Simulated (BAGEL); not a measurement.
# C2H5Ge (SMILES C=[CH][GeH2]): UHF/cc-pVDZ (density fitting with qzvpp-jkfit)

What is the vertical doublet–quartet gap of C2H5Ge at UHF/cc-pVDZ (density fitting with qzvpp-jkfit)? 

The results are computed with BAGEL 1.2.2.

3 further runs of the same task are left out: 2 that didn't finish, 1 set aside as unsound or not needed.

## Step 1: The molecule

C2H5Ge: 8 atoms, total charge 0, spin state doublet. As SMILES, `C=[CH][GeH2]`. The shape is that of a PBE0-D4/def2-TZVP optimisation.

Bond lengths: C1–C2 1.334 Å, C2–Ge3 1.920 Å, C1–H4 1.086 Å, C1–H5 1.086 Å, C2–H6 1.088 Å, Ge3–H7 1.542 Å, Ge3–H8 1.541 Å. Angles: C1–C2–Ge3 123.7°, C1–C2–H6 118.9°, Ge3–C2–H6 117.3°, C2–C1–H4 121.8°, C2–C1–H5 122.0°, C2–Ge3–H7 111.3°, C2–Ge3–H8 112.6°, H4–C1–H5 116.2°, H7–Ge3–H8 112.0°.

## Step 2: A single-point energy at UHF/cc-pVDZ (density fitting with qzvpp-jkfit)

File input.json:

```json
{ "bagel" : [

{
  "title" : "molecule",
  "basis" : "cc-pvdz.json",
  "df_basis" : "qzvpp-jkfit",
  "angstrom" : true,
  "geometry" : [
    { "atom" : "C", "xyz" : [      -0.562400,       1.104100,      -0.571700 ] },
    { "atom" : "C", "xyz" : [      -0.575500,       0.045900,       0.240700 ] },
    { "atom" : "Ge", "xyz" : [       0.997800,      -0.936200,       0.736800 ] },
    { "atom" : "H", "xyz" : [      -1.466900,       1.660800,      -0.800200 ] },
    { "atom" : "H", "xyz" : [       0.348900,       1.453200,      -1.048800 ] },
    { "atom" : "H", "xyz" : [      -1.514500,      -0.250800,       0.702400 ] },
    { "atom" : "H", "xyz" : [       2.146200,      -0.697600,      -0.264000 ] },
    { "atom" : "H", "xyz" : [       0.718400,      -2.436500,       0.948900 ] }
  ]
},

{
  "title" : "uhf",
  "nopen" : 1
},

{
  "title" : "print",
  "file" : "orbitals.molden",
  "orbitals" : true
}

]}
```

The basis set cc-pVDZ is read from a file made from the Basis Set Exchange's data (not shown).

Launch:

```bash
$ BAGEL_NUM_THREADS=1 BAGEL input.json > input.out
```

Output:

```text
* using 1 threads per process

  ===============================================================
  ===============================================================

  *** Geometry ***

  { "atom" : "C", "xyz" : [     -1.062782,      2.086447,     -1.080356 ] },
  { "atom" : "C", "xyz" : [     -1.087537,      0.086738,      0.454857 ] },
  { "atom" : "Ge", "xyz" : [      1.885569,     -1.769162,      1.392350 ] },
  { "atom" : "H", "xyz" : [     -2.772039,      3.138457,     -1.512159 ] },
  { "atom" : "H", "xyz" : [      0.659325,      2.746150,     -1.981945 ] },
  { "atom" : "H", "xyz" : [     -2.861990,     -0.473943,      1.327344 ] },
  { "atom" : "H", "xyz" : [      4.055730,     -1.318273,     -0.498888 ] },
  { "atom" : "H", "xyz" : [      1.357579,     -4.604318,      1.793161 ] },

  Number of auxiliary basis functions:      506

  Since a DF basis is specified, we compute 2- and 3-index integrals:
    o Being stored without compression. Storage requirement is 0.026 GB

  Number of basis functions:       80
  Number of electrons      :       49

    * METHOD: MOLECULE                             0.28

  *** Open-shell HF ***

  === Nuclear Repulsion ===
   159.7792549113

      * DIIS with orbital gradients will be used.

  === UHF iteration (cc-pvdz.json) ===
      0      -2153.74693709          0.03027374           0.14
      1      -2153.87371963          0.01814258           0.14
      2      -2153.91045103          0.00853217           0.14
      3      -2153.92122920          0.00140496           0.14
      4      -2153.92309005          0.00040160           0.14
      5      -2153.92347516          0.00016891           0.14
      6      -2153.92367254          0.00009658           0.14
      7      -2153.92377945          0.00007658           0.14
      8      -2153.92393475          0.00006859           0.14
      9      -2153.92424255          0.00005020           0.13
     10      -2153.92441196          0.00003590           0.14
     11      -2153.92449169          0.00001141           0.13
     12      -2153.92449171          0.00000470           0.14
     13      -2153.92449202          0.00000300           0.14
     14      -2153.92449210          0.00000108           0.14
     15      -2153.92449210          0.00000052           0.14
     16      -2153.92449210          0.00000023           0.14
     17      -2153.92449210          0.00000011           0.14
     18      -2153.92449210          0.00000007           0.14
     19      -2153.92449210          0.00000002           0.13
     20      -2153.92449210          0.00000001           0.13
    * SCF iteration converged.

    * S^2 (UHF) is 0.8881

    * Permanent dipole moment:
           (    0.194364,    -0.191563,     0.053167) a.u.

    * METHOD: UHF                                  3.11

    * METHOD: PRINT                                0.02

  ===============================================================
```

Run time: 3.6 s. Hardware: 1 thread of Arm Neoverse V1, shared host; peak memory 0.12 GiB.

## Step 3: The quartet, same level

File job.json:

```json
{ "bagel" : [

{
  "title" : "molecule",
  "basis" : "cc-pvdz.json",
  "df_basis" : "qzvpp-jkfit",
  "angstrom" : "true",
  "geometry" : [
    { "atom" : "C", "xyz" : [      -0.562400,       1.104100,      -0.571700 ] },
    { "atom" : "C", "xyz" : [      -0.575500,       0.045900,       0.240700 ] },
    { "atom" : "Ge", "xyz" : [       0.997800,      -0.936200,       0.736800 ] },
    { "atom" : "H", "xyz" : [      -1.466900,       1.660800,      -0.800200 ] },
    { "atom" : "H", "xyz" : [       0.348900,       1.453200,      -1.048800 ] },
    { "atom" : "H", "xyz" : [      -1.514500,      -0.250800,       0.702400 ] },
    { "atom" : "H", "xyz" : [       2.146200,      -0.697600,      -0.264000 ] },
    { "atom" : "H", "xyz" : [       0.718400,      -2.436500,       0.948900 ] }
  ]
},

{
  "title" : "uhf",
  "nopen" : 3
},

{
  "title" : "print",
  "file" : "orbitals.molden",
  "orbitals" : "true"
}

]}
```

The basis set cc-pVDZ is read from a file made from the Basis Set Exchange's data (not shown).

Launch:

```bash
$ BAGEL_NUM_THREADS=1 BAGEL job.json > job.out
```

Output:

```text
* using 1 threads per process

  ===============================================================
  ===============================================================

  *** Geometry ***

  { "atom" : "C", "xyz" : [     -1.062782,      2.086447,     -1.080356 ] },
  { "atom" : "C", "xyz" : [     -1.087537,      0.086738,      0.454857 ] },
  { "atom" : "Ge", "xyz" : [      1.885569,     -1.769162,      1.392350 ] },
  { "atom" : "H", "xyz" : [     -2.772039,      3.138457,     -1.512159 ] },
  { "atom" : "H", "xyz" : [      0.659325,      2.746150,     -1.981945 ] },
  { "atom" : "H", "xyz" : [     -2.861990,     -0.473943,      1.327344 ] },
  { "atom" : "H", "xyz" : [      4.055730,     -1.318273,     -0.498888 ] },
  { "atom" : "H", "xyz" : [      1.357579,     -4.604318,      1.793161 ] },

  Number of auxiliary basis functions:      506

  Since a DF basis is specified, we compute 2- and 3-index integrals:
    o Being stored without compression. Storage requirement is 0.026 GB

  Number of basis functions:       80
  Number of electrons      :       49

    * METHOD: MOLECULE                             0.28

  *** Open-shell HF ***

  === Nuclear Repulsion ===
   159.7792549113

      * DIIS with orbital gradients will be used.

  === UHF iteration (cc-pvdz.json) ===
      0      -2153.52658607          0.02957261           0.14
      1      -2153.64974101          0.01586742           0.14
      2      -2153.69020939          0.00868389           0.14
      3      -2153.71096967          0.00480006           0.13
      4      -2153.72917029          0.00479154           0.13
      5      -2153.75401383          0.00436890           0.14
      6      -2153.78558439          0.00270314           0.13
      7      -2153.78780644          0.00097905           0.13
      8      -2153.78894764          0.00044266           0.14
      9      -2153.78906198          0.00014741           0.14
     10      -2153.78908162          0.00008354           0.13
     11      -2153.78908637          0.00002785           0.15
     12      -2153.78908744          0.00001044           0.14
     13      -2153.78908759          0.00000393           0.14
     14      -2153.78908761          0.00000173           0.14
     15      -2153.78908761          0.00000066           0.14
     16      -2153.78908761          0.00000031           0.16
     17      -2153.78908761          0.00000017           0.14
     18      -2153.78908761          0.00000011           0.14
     19      -2153.78908761          0.00000005           0.14
     20      -2153.78908761          0.00000002           0.13
     21      -2153.78908761          0.00000001           0.14
     22      -2153.78908761          0.00000000           0.14
    * SCF iteration converged.

    * S^2 (UHF) is 3.7722

    * Permanent dipole moment:
           (    0.298539,    -0.164297,     0.043779) a.u.

    * METHOD: UHF                                  3.41

    * METHOD: PRINT                                0.02

  ===============================================================
```

Run time: 3.9 s. Hardware: 1 thread of Arm Neoverse V1, shared host; peak memory 0.12 GiB.

## Step 4: Outcome

Level: UHF/cc-pVDZ (density fitting with qzvpp-jkfit).

| quantity | value |
| --- | --- |
| doublet: total energy | -2153.92449 Eh |
| doublet: dipole moment | 0.71 D |
| doublet: ⟨S²⟩ | 0.888 |
| quartet: total energy | -2153.78909 Eh |
| quartet: dipole moment | 0.87 D |
| quartet: ⟨S²⟩ | 3.772 |
| vertical energy of the quartet above the doublet | 3.685 eV |

What this shows: At this shape the quartet lies 3.68 eV (85 kcal/mol) above the doublet. ⟨S²⟩ (doublet) is 0.89 where a pure doublet has 0.75: the reference is spin-contaminated.
